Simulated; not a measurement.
# GaCuSe2 (I-III-VI2 or I-V-VI2 ordering on rocksalt lattice): maximally localised Wannier functions, part 3 of 4

Aim: build maximally localised Wannier functions for GaCuSe2 (I-III-VI2 or I-V-VI2 ordering on rocksalt lattice) from several sets of trial orbitals, and check spreads and centres, and how well the models interpolate the bands. The runs, in order: PBE, anion s p, 6×6×6; PBE, anion s p, 4×4×4; PBE, anion s p, 8×8×8; PBE, anion p, 6×6×6; PBE, metal d and anion p, 6×6×6; PBE, metal d, 6×6×6; r2SCAN, anion s p, 6×6×6; r2SCAN, metal d, 6×6×6; r2SCAN, metal d and anion p, 6×6×6 (level, trial orbitals, Wannier mesh).

Plane waves, PAW; no spin polarisation. Earlier steps stand in the parts before.

**6. PBE, metal d and anion p, 6×6×6**

input.yaml reads:

```yaml
crystal:
  lattice:
    - [1.8586133355, 1.0730709096, 6.0736081975]
    - [-1.8586133355, 1.0730709096, 6.0736081975]
    - [0.0, -2.1461418192, 6.0736081975]
  atoms:
    - { symbol: Cu, position: [1.0, 0.0, 0.0] }
    - { symbol: Ga, position: [0.5, 0.5, 0.5] }
    - { symbol: Se, position: [0.2513530218, 0.2513530218, 0.2513530218] }
    - { symbol: Se, position: [0.7486469782, 0.7486469782, 0.7486469782] }
kpoints:
  mp_grid: { grid: [6, 6, 6] }
  band_path:
    path:
      - [[0.0, 0.0, 0.0], [0.5, 0.5, 0.5], [0.8125233353157, 0.1874766646843, 0.5]]
      - [[0.5, -0.1874766646843, 0.1874766646843], [0.5, -1.634469107337e-16, 1.325057156981e-17], [0.0, 0.0, 0.0], [0.3437383323422, -0.3437383323422, 8.721355420607e-18]]
      - [[0.6562616676578, -4.417784978179e-17, 0.3437383323422], [0.5, 2.650114313962e-17, 0.5], [0.0, 0.0, 0.0]]
    npoints: 10
hamiltonian:
  xc: pbe
scf:
  occupations: { method: fermi_dirac, width: 0.02 }
  n_extra_bands: 6
output:
  forces: false
  stress: false
  eigenvalues: true
  wannier:
    kmesh: [6, 6, 6]
    projections: [{ species: Cu, l: d, shell: 3 }, { species: Se, l: p, shell: 4 }]
    minimise: true
    write_hr: true
    conv_tol: 1.0e-08
    max_iter: 3000
  write_density: true
  write_potential: true
  elf: true
  volumetric_format: npy
```

Launch:

```console
$ dft run input.yaml --threads 4 --pin off --max-ram 3686MiB --backend cpu --events-out ev --progress --plain --runs-dir out
```

The log of the run:

```text
Warning: RAYON_NUM_THREADS=4 ignored (pool sized by the plan → 4); use --threads N
basis.fft_grid_basis auto: the FFT boxes are laid along the combinations [[1, -1, 0], [0, 1, 0], [0, -1, 1]] of the cell's own vectors, 3.717, 6.442 and 3.717 Å long. The dense box has 25×45×25 points. Along the cell's own vectors, as sized, it would have 45×45×45, 3.24 times as many. Of the 12 symmetry operations that the crystal satisfies within crystal.symmetry.tolerance (time reversal apart; of a slab, those that keep its plane) the dense box along the cell's own vectors carries 12, and the one as laid loses 8 of those. basis.fft_grid_basis: typed keeps the cell's own vectors: state it where this run's energies or levels are differenced outside the engine with another run's, or held beside a run that keeps those vectors. Those combinations have planes normal to reciprocal vector 3, as the cell's own vectors have. Each planar average written beside output.write_density, output.write_potential has a row for each plane of the box: 25. The volumetric files lie along those combinations, not along the cell's own vectors: a cube or XSF file states them, and fields.json those of NumPy files.
scf.n_extra_bands = 6 over 32 filled bands (N_el = 64.0): the run solves 38 bands
[... 10 set-up lines as earlier in the session ...]
Crystal: 4 atoms, lattice volume = 72.680 Å³
Basis set: ecut = 420 eV, 1443 PW (Γ), FFT grids on a1−a2, a2, −a2+a3
Bands: 38, of which v1, the nominal top of the filled ones, is band 32 counted from 1 (31 counted from 0)
[... 2 set-up lines as earlier in the session ...]
k-points: 32 of 216
[... 10 set-up lines as earlier in the session ...]
SCF iter   1: F=—  HF=-21347.292079 eV  |F-HF|=—  |Δ(HF+E_count)|=         —  Δρ=3.85e-3  dr2=5.92e-3  ethr=1.77e-3  ⟨swp⟩=5.2  Hψ=4267  notcnv=0
preconditioner: auto → Kerker (q_TF=auto, 2.671 Å⁻¹)  [metal: Δε(μ)=0.044 eV  Ē_g=12.047 eV  σ=0.020 eV  W_gap=0.45  n_scr=28 (ndim 8)  ℏωp=26.1 eV  f_vac=0.006  D(μ)=2.72/eV (n_scr^D=22)]
SCF iter   2: F=—  HF=-21347.291636 eV  |F-HF|=—  |Δ(HF+E_count)|=   4.43e-4  Δρ=1.75e-3  dr2=1.62e-3  ethr=9.25e-6  ⟨swp⟩=2.0  Hψ=2173  notcnv=0  defer=39
SCF iter   3: F=—  HF=-21347.291448 eV  |F-HF|=—  |Δ(HF+E_count)|=   1.88e-4  Δρ=1.05e-3  dr2=5.65e-4  ethr=2.52e-6  ⟨swp⟩=2.1  Hψ=1515  notcnv=0  defer=39
SCF iter   4: F=—  HF=-21347.291335 eV  |F-HF|=—  |Δ(HF+E_count)|=   1.13e-4  Δρ=1.79e-4  dr2=3.48e-5  ethr=8.84e-7  ⟨swp⟩=2.0  Hψ=1511  notcnv=0  defer=39
SCF iter   5: F=—  HF=-21347.291340 eV  |F-HF|=—  |Δ(HF+E_count)|=   4.69e-6  Δρ=8.97e-5  dr2=1.32e-5  ethr=5.43e-8  ⟨swp⟩=2.2  Hψ=1832  notcnv=0  defer=39
SCF iter   6: F=—  HF=-21347.291339 eV  |F-HF|=—  |Δ(HF+E_count)|=   4.74e-7  Δρ=3.36e-5  dr2=1.82e-6  ethr=2.07e-8  ⟨swp⟩=2.0  Hψ=1917  notcnv=0  defer=39
SCF iter   7: F=—  HF=-21347.291339 eV  |F-HF|=—  |Δ(HF+E_count)|=   4.08e-7  Δρ=1.83e-5  dr2=6.97e-7  ethr=2.84e-9  ⟨swp⟩=2.0  Hψ=2069  notcnv=0  defer=39
SCF iter   8: F=—  HF=-21347.291339 eV  |F-HF|=—  |Δ(HF+E_count)|=   6.81e-8  Δρ=1.12e-5  dr2=1.35e-7  ethr=1.09e-9  ⟨swp⟩=2.0  Hψ=1723  notcnv=0  defer=39
SCF iter   9: F=-21347.291339 eV  HF=-21347.291339 eV  |F-HF|=1.73e-8  |Δ(HF+E_count)|=   3.00e-8  Δρ=3.67e-6  dr2=1.68e-8  ethr=1.56e-10  ⟨swp⟩=6.1  Hψ=3704  notcnv=0
SCF 1 converged in 9 iterations: F = -21347.291339 eV  dr2 = 1.68e-8
NSCF: frozen V_eff on 73 k-points
NSCF: frozen V_eff on 35 k-points
WARN: eigensolver did not converge (k=0): 1 band(s) unlocked after 20 sweeps at ethr=1.57e-12 eV (storage-precision floor; scheduled 1.00e-12 eV) (lowest unlocked band 37, counted from 0; max residual 1.83e-5 eV among the unlocked bands, 1.83e-5 eV over every band; other slots of this pass that fall short are told together in one closing line; warning suppressed until the next SCF loop or pass starts)
the Wannier pass solved 35 of the 216 points of its mesh, and has the states at the others by symmetry: states obtained by the crystal's operations at points that were solved too leave a residual of 3.88e-13 eV (read by the count's bands and the next), within 8.33e-6 eV
NSCF: frozen V_eff on 35 k-points
the Wannier pass solved 35 of the 216 points of its mesh, and has the states at the others by symmetry: states obtained by the crystal's operations at points that were solved too leave a residual of 4.55e-13 eV (read by the count's bands and the next), within 8.33e-6 eV
SCF converged after 9 iterations
Free energy (F): -21347.291339 eV
Harris-Foulkes:  -21347.291339 eV  (|F-HF|=1.73e-8)
Internal energy: -21347.287485 eV  (E = F + TS)
E sigma→0 (E₀):  -21347.289412 eV
Entropy (-TS):   -0.003854 eV (-0.963 meV/atom)
Fermi energy:    11.212941 eV
--- Per-component energies (eV) ---
  E_band       = -1144.203768
  E_kinetic    = 652.793685
  E_local      = -10976.651340  (includes V_loc(G=0)·N_el)
  E_nonlocal   = -366.843251
  E_hartree    = 5177.895968
  E_xc         = -366.074257
  E_vxc        = -368.698417  (∫ρ·V_xc dr)
  E_paw        = -7482.735305  (= ΣΔE_a)
  E_vpaw       = -440.601286  (= ΣTr[D̂ρ^β])
  E_aug_tail   = -0.001126  (compensation charges beyond the density's cutoff)
  E_ewald      = -7985.671859
  E_smearing   = -0.003854  (= −TS)
  E_closure    = 0.000000  (closes the sum)
  Σ components = -21347.291339   (vs F -21347.291339, Δ=0.00e0)
--- Band table (eV; the first three rows and the last of 32) ---
  k-point 0: bands = ["-100.8206", "-58.2373", "-58.2041", "-58.2041", "-36.5044", "-36.5044", "-36.5043", "-36.5043", "-36.5008", "-36.5008", "-36.4999", "-36.4999", "-36.4984", "-36.4981", "-3.6578", "-3.6578", "-3.6278", "-3.6028", "-3.6028", "-3.5154", "-1.9165", "3.8342", "8.0092", "8.0092", "8.9547", "8.9592", "8.9592", "10.2115", "10.2115", "10.2199", "11.2462", "11.2462", "11.3989", "13.9747", "15.3031", "15.3031", "17.5256", "19.4145"]
  k-point 1: bands = ["-100.8206", "-58.2373", "-58.2042", "-58.2041", "-36.5044", "-36.5043", "-36.5042", "-36.5041", "-36.5008", "-36.5007", "-36.5000", "-36.4999", "-36.4983", "-36.4980", "-3.7223", "-3.6519", "-3.6200", "-3.6088", "-3.5993", "-3.2267", "-1.7243", "4.1851", "7.3887", "7.9713", "8.0904", "8.8335", "8.9518", "9.1030", "9.4737", "10.1010", "10.4297", "10.7485", "13.1310", "14.1996", "15.9553", "16.2264", "17.6670", "18.1477"]
  k-point 2: bands = ["-100.8206", "-58.2373", "-58.2045", "-58.2042", "-36.5045", "-36.5043", "-36.5039", "-36.5038", "-36.5007", "-36.5005", "-36.5003", "-36.5000", "-36.4980", "-36.4978", "-3.8305", "-3.6465", "-3.6242", "-3.5989", "-3.5855", "-2.4619", "-1.4054", "4.6643", "6.1751", "6.3926", "7.7621", "8.1402", "8.8284", "8.9594", "9.2526", "9.7243", "10.1748", "10.2876", "12.2496", "13.8930", "16.4594", "17.3943", "17.4674", "18.4373"]
  k-point 31: bands = ["-100.8206", "-58.2373", "-58.2041", "-58.2041", "-36.5044", "-36.5044", "-36.5044", "-36.5044", "-36.5004", "-36.5004", "-36.5003", "-36.5003", "-36.4983", "-36.4983", "-3.6577", "-3.6577", "-3.6278", "-3.6028", "-3.6028", "-3.0067", "-2.6989", "5.7013", "6.6752", "8.0066", "8.0066", "8.9541", "8.9541", "9.2268", "10.2803", "10.2803", "11.0540", "11.0540", "13.5209", "14.2459", "16.2624", "16.2624", "17.2294", "18.1570"]
Wannier search: line search 1 of at most 3000: gauge-dependent spread (as the search counts it) 0.7703064 Å², largest recent change 6.6e-2 Å² and fall left 5.5e-5 Å² against conv_tol 1.0e-8 Å², 0 stops escaped
```

Run time: 8 s. Hardware: 4 threads of Arm Neoverse V2, shared host; peak memory 0.63 GiB.

The eigensolver's warning concerns residuals under 0.0001 eV, too small to move the results.

wannier.win, as written (k points left out):

```
! dft wannier90 interface
! projections by site (counted from 0) and shell: 0 3D, 2 4P, 3 4P
! states of the run's bands (counted from 1): combinations of 22-33
! their least projectability: 0.6289
num_bands = 11
num_wann  = 11
num_iter  = 2000
conv_tol = 1e-8
conv_window = 5
guiding_centres = true
write_hr = true

begin unit_cell_cart
Ang
  1.8586133355256749  1.0730709095851763  6.0736081975
  -1.8586133355256749  1.0730709095851763  6.0736081975
  0.0  -2.1461418191703534  6.0736081975
end unit_cell_cart

begin atoms_frac
Cu  1.0  0.0  0.0
Ga  0.5  0.5  0.5
Se  0.2513530218  0.2513530218  0.2513530218
Se  0.7486469782  0.7486469782  0.7486469782
end atoms_frac

mp_grid = 6 6 6
```

wannier.win names the bands that the functions span: combinations of 22-33 (counted from 1; 32 are filled by count, though the bands overlap). Combinations are drawn from entangled bands, so such a model needn't follow any one band.

The head of wannier.spreads.toml:

```toml
omega_i_ang2 = 19.317994395816896
omega_d_ang2 = 0.008067457467176924
omega_od_ang2 = 0.7597586913707598
omega_total_ang2 = 20.085820544654833
least_projectability = 0.6289269835202798
b_vectors_match_mmn = true
n_iter = 84
converged = true
rejected_fitted_steps = 4
```

The functions (centres in Å, on-site energies from the highest level of the last filled band):

```csv
n,x,y,z,spread (Å²),on-site (eV),nearest atoms,distance (Å)
1,1.859,1.073,6.074,0.542,-2.421,Cu1,0.00
2,1.859,1.073,6.074,0.896,-2.358,Cu1,0.00
3,1.859,1.073,6.074,0.897,-2.357,Cu1,0.00
4,1.859,1.073,6.074,0.542,-2.421,Cu1,0.00
5,1.859,1.073,6.074,0.542,-2.422,Cu1,0.00
6,0.012,-0.007,4.509,2.956,-3.707,Se3,0.07
7,-0.033,-0.042,4.480,2.689,-3.716,Se3,0.11
8,0.020,0.049,4.480,2.689,-3.716,Se3,0.11
9,-0.011,0.007,13.711,2.956,-3.707,Se4,0.07
10,0.033,0.042,13.741,2.689,-3.716,Se4,0.11
11,-0.020,-0.050,13.741,2.689,-3.716,Se4,0.11
```

The largest hoppings ⟨m, 0|H|n, R⟩, one of each Hermitian pair (signs follow the phases of the functions):

```csv
m,n,R,distance (Å),t (eV)
10,10,1 -1 0,3.72,0.762
8,8,0 1 -1,3.72,0.762
7,7,1 -1 0,3.72,0.761
11,11,0 1 -1,3.72,0.761
9,6,1 1 0,3.64,0.697
9,6,0 1 1,3.64,0.697
8,7,1 0 -1,3.61,0.560
10,11,1 0 -1,3.61,0.560
```

Interpolated bands at the corners of the path, eV from the highest level of the last filled band (the lowest 3 left out):

```csv
point,e4,e5,e6,e7,e8,e9,e10,e11
Γ,-2.44,-2.44,-2.44,-1.18,-1.18,-1.18,-0.15,-0.15
T,-3.39,-2.44,-2.44,-2.17,-1.11,-1.11,-0.34,-0.34
H_2,-4.76,-3.41,-3.00,-2.39,-2.28,-2.10,-1.55,-1.32
H_0,-4.76,-3.41,-3.00,-2.39,-2.28,-2.10,-1.55,-1.32
L,-3.78,-3.51,-2.46,-2.24,-2.21,-2.13,-1.45,-1.34
Γ,-2.44,-2.44,-2.44,-1.18,-1.18,-1.18,-0.15,-0.15
S_0,-4.56,-3.51,-3.03,-2.45,-2.29,-2.06,-1.74,-1.26
S_2,-4.56,-3.52,-3.03,-2.45,-2.29,-2.05,-1.74,-1.27
F,-3.31,-3.31,-3.23,-2.64,-2.28,-2.23,-0.11,0.00
Γ,-2.44,-2.44,-2.44,-1.18,-1.18,-1.18,-0.15,-0.15
```

Along the path each interpolated band stays within 0.83, 0.12, 0.20, 0.10, 0.07, 0.05, 0.20, 0.09, 0.07, 0.28, 0.16 eV of the nearest computed level, from the lowest band up.

**7. PBE, metal d, 6×6×6**

input.yaml, as its differences from that of step 6:

```diff
@@ -29,3 +29,3 @@
     kmesh: [6, 6, 6]
-    projections: [{ species: Cu, l: d, shell: 3 }, { species: Se, l: p, shell: 4 }]
+    projections: [{ species: Cu, l: d, shell: 3 }]
     minimise: true
```

Launch:

```console
$ dft run input.yaml --threads 4 --pin off --max-ram 3686MiB --backend cpu --events-out ev --progress --plain --runs-dir out
```

The log of the run:

```text
Warning: RAYON_NUM_THREADS=4 ignored (pool sized by the plan → 4); use --threads N
basis.fft_grid_basis auto: the FFT boxes are laid along the combinations [[1, -1, 0], [0, 1, 0], [0, -1, 1]] of the cell's own vectors, 3.717, 6.442 and 3.717 Å long. The dense box has 25×45×25 points. Along the cell's own vectors, as sized, it would have 45×45×45, 3.24 times as many. Of the 12 symmetry operations that the crystal satisfies within crystal.symmetry.tolerance (time reversal apart; of a slab, those that keep its plane) the dense box along the cell's own vectors carries 12, and the one as laid loses 8 of those. basis.fft_grid_basis: typed keeps the cell's own vectors: state it where this run's energies or levels are differenced outside the engine with another run's, or held beside a run that keeps those vectors. Those combinations have planes normal to reciprocal vector 3, as the cell's own vectors have. Each planar average written beside output.write_density, output.write_potential has a row for each plane of the box: 25. The volumetric files lie along those combinations, not along the cell's own vectors: a cube or XSF file states them, and fields.json those of NumPy files.
scf.n_extra_bands = 6 over 32 filled bands (N_el = 64.0): the run solves 38 bands
[... 10 set-up lines as earlier in the session ...]
Crystal: 4 atoms, lattice volume = 72.680 Å³
Basis set: ecut = 420 eV, 1443 PW (Γ), FFT grids on a1−a2, a2, −a2+a3
Bands: 38, of which v1, the nominal top of the filled ones, is band 32 counted from 1 (31 counted from 0)
[... 2 set-up lines as earlier in the session ...]
k-points: 32 of 216
[... 10 set-up lines as earlier in the session ...]
SCF iter   1: F=—  HF=-21347.292079 eV  |F-HF|=—  |Δ(HF+E_count)|=         —  Δρ=3.85e-3  dr2=5.92e-3  ethr=1.77e-3  ⟨swp⟩=5.2  Hψ=4267  notcnv=0
preconditioner: auto → Kerker (q_TF=auto, 2.671 Å⁻¹)  [metal: Δε(μ)=0.044 eV  Ē_g=12.047 eV  σ=0.020 eV  W_gap=0.45  n_scr=28 (ndim 8)  ℏωp=26.1 eV  f_vac=0.006  D(μ)=2.72/eV (n_scr^D=22)]
SCF iter   2: F=—  HF=-21347.291636 eV  |F-HF|=—  |Δ(HF+E_count)|=   4.43e-4  Δρ=1.75e-3  dr2=1.62e-3  ethr=9.25e-6  ⟨swp⟩=2.0  Hψ=2173  notcnv=0  defer=39
SCF iter   3: F=—  HF=-21347.291448 eV  |F-HF|=—  |Δ(HF+E_count)|=   1.88e-4  Δρ=1.05e-3  dr2=5.65e-4  ethr=2.52e-6  ⟨swp⟩=2.1  Hψ=1515  notcnv=0  defer=39
SCF iter   4: F=—  HF=-21347.291335 eV  |F-HF|=—  |Δ(HF+E_count)|=   1.13e-4  Δρ=1.79e-4  dr2=3.48e-5  ethr=8.84e-7  ⟨swp⟩=2.0  Hψ=1511  notcnv=0  defer=39
SCF iter   5: F=—  HF=-21347.291340 eV  |F-HF|=—  |Δ(HF+E_count)|=   4.69e-6  Δρ=8.97e-5  dr2=1.32e-5  ethr=5.43e-8  ⟨swp⟩=2.2  Hψ=1832  notcnv=0  defer=39
SCF iter   6: F=—  HF=-21347.291339 eV  |F-HF|=—  |Δ(HF+E_count)|=   4.74e-7  Δρ=3.36e-5  dr2=1.82e-6  ethr=2.07e-8  ⟨swp⟩=2.0  Hψ=1917  notcnv=0  defer=39
SCF iter   7: F=—  HF=-21347.291339 eV  |F-HF|=—  |Δ(HF+E_count)|=   4.08e-7  Δρ=1.83e-5  dr2=6.97e-7  ethr=2.84e-9  ⟨swp⟩=2.0  Hψ=2069  notcnv=0  defer=39
SCF iter   8: F=—  HF=-21347.291339 eV  |F-HF|=—  |Δ(HF+E_count)|=   6.81e-8  Δρ=1.12e-5  dr2=1.35e-7  ethr=1.09e-9  ⟨swp⟩=2.0  Hψ=1723  notcnv=0  defer=39
SCF iter   9: F=-21347.291339 eV  HF=-21347.291339 eV  |F-HF|=1.73e-8  |Δ(HF+E_count)|=   3.00e-8  Δρ=3.67e-6  dr2=1.68e-8  ethr=1.56e-10  ⟨swp⟩=6.1  Hψ=3704  notcnv=0
SCF 1 converged in 9 iterations: F = -21347.291339 eV  dr2 = 1.68e-8
NSCF: frozen V_eff on 73 k-points
NSCF: frozen V_eff on 35 k-points
WARN: eigensolver did not converge (k=0): 1 band(s) unlocked after 20 sweeps at ethr=1.57e-12 eV (storage-precision floor; scheduled 1.00e-12 eV) (lowest unlocked band 37, counted from 0; max residual 1.83e-5 eV among the unlocked bands, 1.83e-5 eV over every band; other slots of this pass that fall short are told together in one closing line; warning suppressed until the next SCF loop or pass starts)
the Wannier pass solved 35 of the 216 points of its mesh, and has the states at the others by symmetry: states obtained by the crystal's operations at points that were solved too leave a residual of 3.88e-13 eV (read by the count's bands and the next), within 8.33e-6 eV
SCF converged after 9 iterations
Free energy (F): -21347.291339 eV
Harris-Foulkes:  -21347.291339 eV  (|F-HF|=1.73e-8)
Internal energy: -21347.287485 eV  (E = F + TS)
E sigma→0 (E₀):  -21347.289412 eV
Entropy (-TS):   -0.003854 eV (-0.963 meV/atom)
Fermi energy:    11.212941 eV
--- Per-component energies (eV) ---
  E_band       = -1144.203768
  E_kinetic    = 652.793685
  E_local      = -10976.651340  (includes V_loc(G=0)·N_el)
  E_nonlocal   = -366.843251
  E_hartree    = 5177.895968
  E_xc         = -366.074257
  E_vxc        = -368.698417  (∫ρ·V_xc dr)
  E_paw        = -7482.735305  (= ΣΔE_a)
  E_vpaw       = -440.601286  (= ΣTr[D̂ρ^β])
  E_aug_tail   = -0.001126  (compensation charges beyond the density's cutoff)
  E_ewald      = -7985.671859
  E_smearing   = -0.003854  (= −TS)
  E_closure    = 0.000000  (closes the sum)
  Σ components = -21347.291339   (vs F -21347.291339, Δ=0.00e0)
--- Band table (eV; the first three rows and the last of 32) ---
  k-point 0: bands = ["-100.8206", "-58.2373", "-58.2041", "-58.2041", "-36.5044", "-36.5044", "-36.5043", "-36.5043", "-36.5008", "-36.5008", "-36.4999", "-36.4999", "-36.4984", "-36.4981", "-3.6578", "-3.6578", "-3.6278", "-3.6028", "-3.6028", "-3.5154", "-1.9165", "3.8342", "8.0092", "8.0092", "8.9547", "8.9592", "8.9592", "10.2115", "10.2115", "10.2199", "11.2462", "11.2462", "11.3989", "13.9747", "15.3031", "15.3031", "17.5256", "19.4145"]
  k-point 1: bands = ["-100.8206", "-58.2373", "-58.2042", "-58.2041", "-36.5044", "-36.5043", "-36.5042", "-36.5041", "-36.5008", "-36.5007", "-36.5000", "-36.4999", "-36.4983", "-36.4980", "-3.7223", "-3.6519", "-3.6200", "-3.6088", "-3.5993", "-3.2267", "-1.7243", "4.1851", "7.3887", "7.9713", "8.0904", "8.8335", "8.9518", "9.1030", "9.4737", "10.1010", "10.4297", "10.7485", "13.1310", "14.1996", "15.9553", "16.2264", "17.6670", "18.1477"]
  k-point 2: bands = ["-100.8206", "-58.2373", "-58.2045", "-58.2042", "-36.5045", "-36.5043", "-36.5039", "-36.5038", "-36.5007", "-36.5005", "-36.5003", "-36.5000", "-36.4980", "-36.4978", "-3.8305", "-3.6465", "-3.6242", "-3.5989", "-3.5855", "-2.4619", "-1.4054", "4.6643", "6.1751", "6.3926", "7.7621", "8.1402", "8.8284", "8.9594", "9.2526", "9.7243", "10.1748", "10.2876", "12.2496", "13.8930", "16.4594", "17.3943", "17.4674", "18.4373"]
  k-point 31: bands = ["-100.8206", "-58.2373", "-58.2041", "-58.2041", "-36.5044", "-36.5044", "-36.5044", "-36.5044", "-36.5004", "-36.5004", "-36.5003", "-36.5003", "-36.4983", "-36.4983", "-3.6577", "-3.6577", "-3.6278", "-3.6028", "-3.6028", "-3.0067", "-2.6989", "5.7013", "6.6752", "8.0066", "8.0066", "8.9541", "8.9541", "9.2268", "10.2803", "10.2803", "11.0540", "11.0540", "13.5209", "14.2459", "16.2624", "16.2624", "17.2294", "18.1570"]
Wannier search: line search 1 of at most 3000: gauge-dependent spread (as the search counts it) 0.4586513 Å², largest recent change 4.7e-2 Å² and fall left 2.0e-4 Å² against conv_tol 1.0e-8 Å², 0 stops escaped
```

It took 4.6 s on 4 threads of Arm Neoverse V2, shared host; peak memory 0.54 GiB.

The eigensolver's warning concerns residuals under 0.0001 eV, too small to move the results.

wannier.win names the bands that the functions span: combinations of 22-32 (counted from 1; 32 are filled by count, though the bands overlap). Combinations are drawn from entangled bands, so such a model needn't follow any one band.

The head of wannier.spreads.toml:

```toml
omega_i_ang2 = 17.27575515782533
omega_d_ang2 = 0.0000000000000000001490448356301723
omega_od_ang2 = 0.41951301363653554
omega_total_ang2 = 17.695268171461866
least_projectability = 0.6561841782858369
b_vectors_match_mmn = true
n_iter = 32
converged = true
rejected_fitted_steps = 2
```

The functions (centres in Å, on-site energies from the highest level of the last filled band):

```csv
n,x,y,z,spread (Å²),on-site (eV),nearest atoms,distance (Å)
1,1.859,1.073,6.074,2.282,-2.351,Cu1,0.00
2,1.859,1.073,6.074,4.977,-2.674,Cu1,0.00
3,1.859,1.073,6.074,4.976,-2.674,Cu1,0.00
4,1.859,1.073,6.074,2.730,-2.340,Cu1,0.00
5,1.859,1.073,6.074,2.730,-2.340,Cu1,0.00
```

Interpolated bands at the corners of the path, eV from the highest level of the last filled band:

```csv
point,e1,e2,e3,e4,e5
Γ,-3.32,-3.32,-2.44,-2.44,-2.44
T,-3.32,-3.32,-2.44,-2.44,-2.21
H_2,-2.53,-2.34,-2.20,-2.09,-2.08
H_0,-2.53,-2.34,-2.20,-2.09,-2.08
L,-2.87,-2.47,-2.24,-2.14,-1.81
Γ,-3.32,-3.32,-2.44,-2.44,-2.44
S_0,-2.56,-2.31,-2.20,-2.07,-2.07
S_2,-2.56,-2.31,-2.20,-2.07,-2.07
F,-3.26,-3.23,-2.68,-2.30,-2.23
Γ,-3.32,-3.32,-2.44,-2.44,-2.44
```

Along the path each interpolated band stays within 0.48, 0.37, 0.17, 0.11, 0.31 eV of the nearest computed level, from the lowest band up.

(Part 3 of 4 ends here.)
